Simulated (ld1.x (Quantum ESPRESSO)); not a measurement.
# Cadmium: generating and testing an RRKJ potential

Task: generate the file, and judge it by its errors in other configurations, its logarithmic derivatives, its ghosts and its cutoff.

Method: ld1.x (Quantum ESPRESSO) 7.5, PBE, non-relativistic.

## (1) Settings

Typed settings, in words:

| Quantity | Value |
| --- | --- |
| element | cadmium (Cd, Z = 48) |
| type | norm-conserving RRKJ (Kleinman–Bylander form) |
| frozen core | [Kr] |
| valence charge | 12 |
| reference configuration | 4d10 5s2 5p0 |
| partial waves | 5s (bound): rc 2.40 bohr; 5p (bound, empty): rc 2.25 bohr; 4d (bound): rc 1.20 bohr |
| local potential | all-electron potential smoothed inside 1.15 bohr (lloc = -1) |
| core correction | a·sin(br)/r model core inside 1.00 bohr |

## (2) The generation run

Cd.in

```
 &input
   title='Cd', zed=48., rel=0, dft='PBE', iswitch=3,
   config='[Kr] 4d10 5s2 5p0',
   nld=3, rlderiv=2.60, eminld=-3.0, emaxld=5.0, deld=0.02
 /
 &inputp
   pseudotype=2, tm=.false., rho0=0.02, lloc=-1, rcloc=1.15,
   nlcc=.true., rcore=1.00,
   file_pseudopw='Cd.UPF', file_wfcaegen='ae.wfc', file_wfcncgen='nc.wfc', file_beta='beta', file_chi='chi'
 /
3
5S  1  0   2.00   0.00  2.40  2.40  0.0
5P  2  1   0.00   0.00  2.25  2.25  0.0
4D  3  2  10.00   0.00  1.20  1.20  0.0
 &test
   configts(1)='4d10 5s2 5p0'
 /
```

Command:

```
$ ld1.x < Cd.in > Cd.out
```

What the program wrote to Cd.out (without the banner and most projector matrices):

```text
     Program LD1 v.7.5
     --------------------------- All-electron run ----------------------------

     Cd

     atomic number is 48.00
     dft =PBE   lsd =0 sic =0 latt =0  beta=0.20 tr2=1.0E-14
     Exchange-correlation= PBE
                           (   1   4   3   4   0   0   0)
     mesh =1239 r(mesh) =  99.86297 a.u. xmin = -7.00 dx = 0.01250
     1 Ry =  13.60569312 eV

     n l     nl                  e(Ry)          e(Ha)          e(eV)
     1 0     1S 1( 2.00)     -1885.1617      -942.5809    -25648.9316
     2 0     2S 1( 2.00)      -273.9125      -136.9563     -3726.7698
     2 1     2P 1( 6.00)      -255.3519      -127.6759     -3474.2391
     3 0     3S 1( 2.00)       -50.8362       -25.4181      -691.6613
     3 1     3P 1( 6.00)       -43.2970       -21.6485      -589.0853
     4 0     4S 1( 2.00)        -7.2025        -3.6012       -97.9947
     4 1     4P 1( 6.00)        -4.7901        -2.3950       -65.1723
     3 2     3D 1(10.00)       -29.3468       -14.6734      -399.2838
     4 2     4D 1(10.00)        -0.9290        -0.4645       -12.6394
     5 0     5S 1( 2.00)        -0.3879        -0.1940        -5.2782
     5 1     5P 1( 0.00)        -0.0946        -0.0473        -1.2872

     final scf error:  3.2E-15 reached in  25 iterations

     Etot =  -10934.109383 Ry,   -5467.054692 Ha, -148766.136841 eV

     Ekin =   10929.578507 Ry,    5464.789254 Ha,  148704.491134 eV
     Encl =  -26029.974116 Ry,  -13014.987058 Ha, -354155.839822 eV
     Eh   =    4467.759049 Ry,    2233.879524 Ha,   60786.958566 eV
     Exc  =    -301.472823 Ry,    -150.736412 Ha,   -4101.746719 eV

     normalization and overlap integrals

     s(1S/1S) =  1.000000  <r> =   0.0317  <r2> =    0.0013  r(max) =   0.0211
     s(2S/2S) =  1.000000  <r> =   0.1373  <r2> =    0.0222  r(max) =   0.1169
     s(2P/2P) =  1.000000  <r> =   0.1173  <r2> =    0.0167  r(max) =   0.0911
     s(3S/3S) =  1.000000  <r> =   0.3712  <r2> =    0.1574  r(max) =   0.3341
     s(3P/3P) =  1.000000  <r> =   0.3628  <r2> =    0.1526  r(max) =   0.3218
     s(4S/4S) =  1.000000  <r> =   0.9098  <r2> =    0.9379  r(max) =   0.8218
     s(4P/4P) =  1.000000  <r> =   0.9738  <r2> =    1.0866  r(max) =   0.8533
     s(3D/3D) =  1.000000  <r> =   0.3346  <r2> =    0.1330  r(max) =   0.2668
     s(4D/4D) =  1.000000  <r> =   1.2738  <r2> =    1.9778  r(max) =   0.9790
     s(5S/5S) =  1.000000  <r> =   3.0331  <r2> =   10.6725  r(max) =   2.4383
     s(5P/5P) =  1.000000  <r> =   4.5562  <r2> =   24.9963  r(max) =   3.3747

     ------------------------ End of All-electron run ------------------------

     --------------------- Generating NC pseudopotential ---------------------

      Generating local potential from pseudized AE potential:
      Matching radius rcloc =   1.1500

      Local pseudo, rcloc= 1.137 Estimated cut-off energy=    19.54 Ry

      Computing core charge for nlcc:

       r > 1.00 : true rho core
       r < 1.00 : rho core = a sin(br)/r    a=  14.90  b=   2.43

      Integrated core pseudo-charge :   9.58

      Wfc   5S  rcut= 2.408  Estimated cut-off energy=        7.62 Ry
      Using 4 Bessel functions for this wfc, rho(0) = 0.020
      This function has    0 nodes for 0 < r <    2.408

      Wfc   5P  rcut= 2.234  Estimated cut-off energy=       33.81 Ry
      This function has    0 nodes for 0 < r <    2.234

      Wfc   4D  rcut= 1.196  Estimated cut-off energy=      162.40 Ry
      This function has    0 nodes for 0 < r <    1.196

     ------------------- End of pseudopotential generation -------------------

     [... the all-electron block is printed once more ...]


     Computing logarithmic derivative in   2.61188
     Computing logarithmic derivative in   2.61188
     Computing the partial wave expansion
     R is outside the sphere for l=    0 j= 0.00
     R is outside the sphere for l=    1 j= 0.00
     R is outside the sphere for l=    2 j= 0.00

     ---------------------- Testing the pseudopotential ----------------------

     Cd

     atomic number is 48.00   valence charge is 12.00
     dft =PBE   lsd =0 sic =0 latt =0  beta=0.20 tr2=1.0E-14
     mesh =1239 r(mesh) =  99.86297 xmin = -7.00 dx = 0.01250

     n l     nl             e AE (Ry)        e PS (Ry)    De AE-PS (Ry)
     3 2     4D   1(10.00)       -0.92898       -0.92898        0.00000
     1 0     5S   1( 2.00)       -0.38794       -0.38794        0.00000
     2 1     5P   1( 0.00)       -0.09461       -0.09461        0.00000

     eps = 5.2E-24  iter =  1

     Etot =  -10934.109383 Ry,   -5467.054692 Ha, -148766.136841 eV
     Etotps =  -110.870736 Ry,     -55.435368 Ha,   -1508.473215 eV

     Ekin =      78.863950 Ry,      39.431975 Ha,    1072.998705 eV
     Encl =    -248.322308 Ry,    -124.161154 Ha,   -3378.597124 eV
     Ehrt =      87.171794 Ry,      43.585897 Ha,    1186.032681 eV
     Ecxc =     -34.551780 Ry,     -17.275890 Ha,    -470.100913 eV
     (Ecc =     -15.773721 Ry,      -7.886861 Ha,    -214.612407 eV)
     Epseu=       5.967608 Ry,       2.983804 Ha,      81.193438 eV

     ---------------------- End of pseudopotential test ----------------------
```

It took 1.3 s on 1 thread, shared host. This counts the later configuration tests of the new file too.

All-electron and pseudo partial waves u(r) = r·R(r), from the program's wave files:

| r (bohr) | 5p AE | 5p PS |
| --- | --- | --- |
| 0.120 | -0.0268 | 0.0016 |
| 0.240 | 0.1039 | 0.0064 |
| 0.360 | 0.0611 | 0.0141 |
| 0.480 | -0.0506 | 0.0243 |
| 0.600 | -0.1377 | 0.0366 |
| 0.720 | -0.1740 | 0.0509 |
| 0.840 | -0.1653 | 0.0670 |
| 0.960 | -0.1262 | 0.0850 |
| 1.080 | -0.0703 | 0.1052 |
| 1.200 | -0.0074 | 0.1279 |
| 1.320 | 0.0562 | 0.1533 |
| 1.440 | 0.1169 | 0.1816 |
| 1.560 | 0.1730 | 0.2124 |
| 1.680 | 0.2237 | 0.2450 |
| 1.800 | 0.2687 | 0.2785 |
| 1.920 | 0.3083 | 0.3118 |
| 2.040 | 0.3427 | 0.3435 |
| 2.160 | 0.3723 | 0.3724 |
| 2.280 | 0.3976 | 0.3976 |
| 2.400 | 0.4189 | 0.4189 |
| 2.520 | 0.4367 | 0.4367 |
| 2.640 | 0.4512 | 0.4512 |
| 2.760 | 0.4628 | 0.4628 |
| 2.880 | 0.4718 | 0.4718 |
| 3.000 | 0.4784 | 0.4784 |
| 3.120 | 0.4829 | 0.4829 |

## (3) Transferability test

Cd.test.in

```
 &input
   title='Cd', zed=48., rel=0, dft='PBE', iswitch=2,
   config='[Kr] 4d10 5s2 5p0'
 /
 &test
   file_pseudo='Cd.UPF', nconf=8,
   configts(1)='4d10 5s2 5p0',
   configts(2)='4d10 5s1 5p0',
   configts(3)='4d10 5s0 5p0',
   configts(4)='4d9 5s0 5p0',
   configts(5)='4d10 5s1 5p1',
   configts(6)='4d8 5s0 5p0',
   configts(7)='4d9 5s2 5p1',
   configts(8)='4d9 5s2 5p0'
 /
```

Command:

```
$ ld1.x < Cd.test.in > Cd.test.out
```

Cd.test.out, the pseudopotential blocks, each with the warnings that came before it:

```text
     ---------------------- Testing the pseudopotential ----------------------

     Cd

     atomic number is 48.00   valence charge is 12.00
     dft =PBE   lsd =0 sic =0 latt =0  beta=0.20 tr2=1.0E-14
     mesh =1239 r(mesh) =  99.86297 xmin = -7.00 dx = 0.01250

     n l     nl             e AE (Ry)        e PS (Ry)    De AE-PS (Ry)
     3 2     4D   1(10.00)       -0.92898       -0.92898       -0.00000
     1 0     5S   1( 2.00)       -0.38794       -0.38794        0.00000
     2 1     5P   1( 0.00)       -0.09461       -0.09461        0.00000

     eps = 7.2E-15  iter = 18

     Etot =  -10934.109383 Ry,   -5467.054692 Ha, -148766.136841 eV
     Etotps =  -110.870735 Ry,     -55.435367 Ha,   -1508.473196 eV

     Ekin =      78.863952 Ry,      39.431976 Ha,    1072.998733 eV
     Encl =    -248.322308 Ry,    -124.161154 Ha,   -3378.597117 eV
     Ehrt =      87.171793 Ry,      43.585897 Ha,    1186.032666 eV
     Ecxc =     -34.551780 Ry,     -17.275890 Ha,    -470.100912 eV
     (Ecc =     -15.773721 Ry,      -7.886861 Ha,    -214.612407 eV)
     Epseu=       5.967607 Ry,       2.983804 Ha,      81.193435 eV

     ---------------------- End of pseudopotential test ----------------------

     ---------------------- Testing the pseudopotential ----------------------

     Cd

     [...]
     n l     nl             e AE (Ry)        e PS (Ry)    De AE-PS (Ry)
     3 2     4D   1(10.00)       -1.55484       -1.55199       -0.00285
     1 0     5S   1( 1.00)       -0.90801       -0.90846        0.00045
     2 1     5P   1( 0.00)       -0.53743       -0.53793        0.00050

     eps = 6.3E-15  iter = 17

     Etot =  -10933.467656 Ry,   -5466.733828 Ha, -148757.405703 eV
     Etotps =  -110.228884 Ry,     -55.114442 Ha,   -1499.740372 eV
     dEtot_ae =       0.641727 Ry
     dEtot_ps =       0.641851 Ry,   Delta E=      -0.000124 Ry

     [...]
     ---------------------- End of pseudopotential test ----------------------

     ---------------------- Testing the pseudopotential ----------------------

     Cd

     [...]
     n l     nl             e AE (Ry)        e PS (Ry)    De AE-PS (Ry)
     3 2     4D   1(10.00)       -2.26777       -2.26423       -0.00354
     1 0     5S   1( 0.00)       -1.49112       -1.49433        0.00321
     2 1     5P   1( 0.00)       -1.05277       -1.05619        0.00342

     eps = 7.2E-15  iter = 11

     Etot =  -10932.272050 Ry,   -5466.136025 Ha, -148741.138655 eV
     Etotps =  -109.031765 Ry,     -54.515882 Ha,   -1483.452730 eV
     dEtot_ae =       1.837333 Ry
     dEtot_ps =       1.838970 Ry,   Delta E=      -0.001638 Ry

     [...]
     ---------------------- End of pseudopotential test ----------------------

     Warning: n=2, l=1 expected 0 nodes, found 1
     ---------------------- Testing the pseudopotential ----------------------

     Cd

     [...]
     n l     nl             e AE (Ry)        e PS (Ry)    De AE-PS (Ry)
     3 2     4D   1( 9.00)       -3.40862       -3.42286        0.01423  !
     1 0     5S   1( 0.00)       -2.27931       -2.29217        0.01286  !
     2 1     5P   1( 0.00)       -1.75415       -1.75415        0.00000

     eps = 3.6E-15  iter = 21

     Etot =  -10929.442524 Ry,   -5464.721262 Ha, -148702.640984 eV
     Etotps =  -106.197959 Ry,     -53.098980 Ha,   -1444.896841 eV
     dEtot_ae =       4.666859 Ry
     dEtot_ps =       4.672776 Ry,   Delta E=      -0.005917 Ry

     [...]
     ---------------------- End of pseudopotential test ----------------------

     ---------------------- Testing the pseudopotential ----------------------

     Cd

     [...]
     n l     nl             e AE (Ry)        e PS (Ry)    De AE-PS (Ry)
     3 2     4D   1(10.00)       -1.05718       -1.05669       -0.00048
     1 0     5S   1( 1.00)       -0.46911       -0.46909       -0.00002
     2 1     5P   1( 1.00)       -0.15396       -0.15391       -0.00005

     eps = 8.5E-15  iter = 20

     Etot =  -10933.804968 Ry,   -5466.902484 Ha, -148761.995055 eV
     Etotps =  -110.566313 Ry,     -55.283156 Ha,   -1504.331321 eV
     dEtot_ae =       0.304416 Ry
     dEtot_ps =       0.304422 Ry,   Delta E=      -0.000007 Ry

     [...]
     ---------------------- End of pseudopotential test ----------------------

     Warning: n=1, l=0 expected 0 nodes, found 1
     ---------------------- Testing the pseudopotential ----------------------

     Cd

     [...]
     n l     nl             e AE (Ry)        e PS (Ry)    De AE-PS (Ry)
     3 2     4D   1( 8.00)       -4.64532       -4.68990        0.04458  !
     1 0     5S   1( 0.00)       -3.13808       -3.41382        0.27573  !
     2 1     5P   1( 0.00)       -2.53550       -2.53550        0.00000

     eps = 5.5E-16  iter =  9

     Etot =  -10925.422919 Ry,   -5462.711459 Ha, -148647.951472 eV
     Etotps =  -102.150015 Ry,     -51.075007 Ha,   -1389.821756 eV
     dEtot_ae =       8.686464 Ry
     dEtot_ps =       8.720720 Ry,   Delta E=      -0.034256 Ry

     [...]
     ---------------------- End of pseudopotential test ----------------------

     ---------------------- Testing the pseudopotential ----------------------

     Cd

     [...]
     n l     nl             e AE (Ry)        e PS (Ry)    De AE-PS (Ry)
     3 2     4D   1( 9.00)       -1.34729       -1.35867        0.01138  !
     1 0     5S   1( 2.00)       -0.55013       -0.54848       -0.00165
     2 1     5P   1( 1.00)       -0.19122       -0.18861       -0.00262

     eps = 5.1E-15  iter = 12

     Etot =  -10933.113701 Ry,   -5466.556850 Ha, -148752.589893 eV
     Etotps =  -109.868590 Ry,     -54.934295 Ha,   -1494.838317 eV
     dEtot_ae =       0.995682 Ry
     dEtot_ps =       1.002145 Ry,   Delta E=      -0.006463 Ry

     [...]
     ---------------------- End of pseudopotential test ----------------------

     ---------------------- Testing the pseudopotential ----------------------

     Cd

     [...]
     n l     nl             e AE (Ry)        e PS (Ry)    De AE-PS (Ry)
     3 2     4D   1( 9.00)       -1.88095       -1.88486        0.00392
     1 0     5S   1( 2.00)       -1.02520       -1.02178       -0.00342
     2 1     5P   1( 0.00)       -0.61576       -0.66496        0.04920  !

     eps = 8.1E-15  iter = 14

     Etot =  -10932.717576 Ry,   -5466.358788 Ha, -148747.200337 eV
     Etotps =  -109.476419 Ry,     -54.738209 Ha,   -1489.502560 eV
     dEtot_ae =       1.391807 Ry
     dEtot_ps =       1.394316 Ry,   Delta E=      -0.002509 Ry

     [...]
     ---------------------- End of pseudopotential test ----------------------
```

The tests as a table, with energies relative to 4d10 5s2 5p0. A star marks tests that logged a warning.

```tsv
valence configuration	charge	ΔE all-electron (eV)	error AE − PS (meV)
4d10 5s1 5p0	+1	8.731	-1.7
4d10 5s0 5p0	+2	24.998	-22
4d9 5s0 5p0 *	+3	63.496	-81
4d10 5s1 5p1	0	4.142	-0.1
4d8 5s0 5p0 *	+4	118.185	-466
4d9 5s2 5p1	0	13.547	-88
4d9 5s2 5p0	+1	18.936	-34
```

## (4) Scattering by logarithmic derivatives

Taken from the files of the generation run. The phase is arctan(r·u′/u) with u = r·R, unwrapped, with energies in Ry. A pole is an energy at which the radial function vanishes at the test radius. The pseudo phase is shifted by a multiple of π to meet the all-electron one at the reference energy. Levels narrower than the energy grid can be missing from the poles. The last column is the largest difference on the grid between −1 and +1 Ry.

```tsv
channel	radius (bohr)	reference (Ry)	poles AE	poles PS	window around the reference with phases within 0.05 rad (Ry)	largest difference near zero (rad)
s	2.61	-0.39	1.70	1.28, 3.13	below 1.2	0.027
p	2.61	-0.09	2.80	2.41	below 2.7	0.022
d	2.61	-0.93	-0.78, 4.99	-0.78, 4.97	the whole range	0.000
```

Phases (rad) along the scan:

| E (Ry) | s AE | s PS | p AE | p PS |
| --- | --- | --- | --- | --- |
| -3.00 | 1.304 | 1.301 | 1.335 | 1.330 |
| -2.52 | 1.266 | 1.263 | 1.309 | 1.305 |
| -2.04 | 1.209 | 1.206 | 1.275 | 1.271 |
| -1.56 | 1.111 | 1.107 | 1.224 | 1.221 |
| -1.08 | 0.903 | 0.898 | 1.144 | 1.141 |
| -0.60 | 0.300 | 0.298 | 0.993 | 0.991 |
| -0.12 | -0.789 | -0.793 | 0.634 | 0.634 |
| 0.36 | -1.255 | -1.268 | -0.266 | -0.276 |
| 0.84 | -1.430 | -1.457 | -1.022 | -1.044 |
| 1.32 | -1.521 | -1.581 | -1.306 | -1.332 |
| 1.80 | -1.582 | -1.791 | -1.437 | -1.467 |
| 2.28 | -1.629 | -4.394 | -1.513 | -1.552 |
| 2.76 | -1.673 | -4.655 | -1.567 | -1.620 |
| 3.24 | -1.718 | -4.725 | -1.610 | -1.690 |
| 3.72 | -1.774 | -4.771 | -1.649 | -1.788 |
| 4.20 | -1.853 | -4.811 | -1.689 | -1.996 |
| 4.68 | -1.986 | -4.853 | -1.736 | -2.869 |

## (5) Plane-wave convergence, by spherical Bessel functions

This step uses the generator's waves and projectors in a separate script. Basis: spherical Bessel functions vanishing at 20 bohr, q² up to the cutoff; potential fixed at the reference.

All-electron valence levels (Ry): 5s -0.3879, 5p -0.0946, 4d -0.9290. The lowest levels of each channel (Ry) by cutoff; the last column sums, over occupied levels, occupation times the distance from the level at 400 Ry. A positive value at high cutoff is not a bound level.

| cutoff (Ry) | s #1 | s #2 | p #1 | p #2 | d #1 | f #1 | Σ f·Δε (mRy) |
| --- | --- | --- | --- | --- | --- | --- | --- |
| 8 | -1.1423 | -0.1720 | -0.0942 | 0.0482 | 0.0514 | 0.1109 | 10236.4 |
| 15 | -6.6295 | -0.3642 | -0.3520 | -0.0914 | -0.0387 | 0.1109 | 8951.4 |
| 25 | -11.2605 | -0.3866 | -3.5212 | -0.0946 | -0.4364 | 0.1109 | 4929.9 |
| 40 | -13.4351 | -0.3879 | -5.4833 | -0.0946 | -0.8250 | 0.1109 | 1040.5 |
| 60 | -14.0341 | -0.3880 | -6.3527 | -0.0946 | -0.9227 | 0.1109 | 63.7 |
| 90 | -14.1728 | -0.3880 | -6.5723 | -0.0946 | -0.9281 | 0.1109 | 10.3 |
| 100 | -14.1792 | -0.3880 | -6.5867 | -0.0946 | -0.9283 | 0.1109 | 7.9 |
| 120 | -14.1839 | -0.3880 | -6.5935 | -0.0946 | -0.9288 | 0.1109 | 2.5 |
| 140 | -14.1848 | -0.3880 | -6.5946 | -0.0946 | -0.9290 | 0.1109 | 1.0 |
| 180 | -14.1850 | -0.3880 | -6.5950 | -0.0946 | -0.9290 | 0.1109 | 0.6 |
| 400 | -14.1850 | -0.3880 | -6.5951 | -0.0946 | -0.9291 | 0.1109 | 0.0 |

The sum stays within 10 mRy from 100 Ry and within 1 mRy from 140 Ry. The sum leaves out empty levels, which can need more. Ghost test: ghost states, bound below the all-electron valence or empty levels of the same l: s at -193.0 eV, p at -89.7 eV.

## (6) Results

| quantity | value |
| --- | --- |
| cutoffs for 10 and 1 mRy, occupied levels | 100 Ry and 140 Ry |
| bound ghosts | s at -193.00 eV, p at -89.73 eV |
| largest test error (AE − PS) | -466 meV, for 4d8 5s0 5p0 (one of 2 tests with a warning) |
| largest phase difference near zero energy, channels read | 0.027 rad |

A bound ghost (s, p) makes it unfit for use: electrons can fall into a state that the atom doesn't have. The worst unpolarised test, 4d8 5s0 5p0, is off by 466 meV on 118.2 eV; by total energies transferability rates as poor. That test lies far up in energy; among those under 40 eV, nearer to bonding, the largest error is 88 meV. By its cutoff, 100 Ry for the looser tolerance, it is hard. The slowest occupied level is 4d: taken alone it needs 100 Ry to come within 1 mRy, against 30 Ry for 5s. Near zero energy the phases of the channels with partial waves agree within 0.027 rad. These are tests on the free atom; a crystal test is still owed.
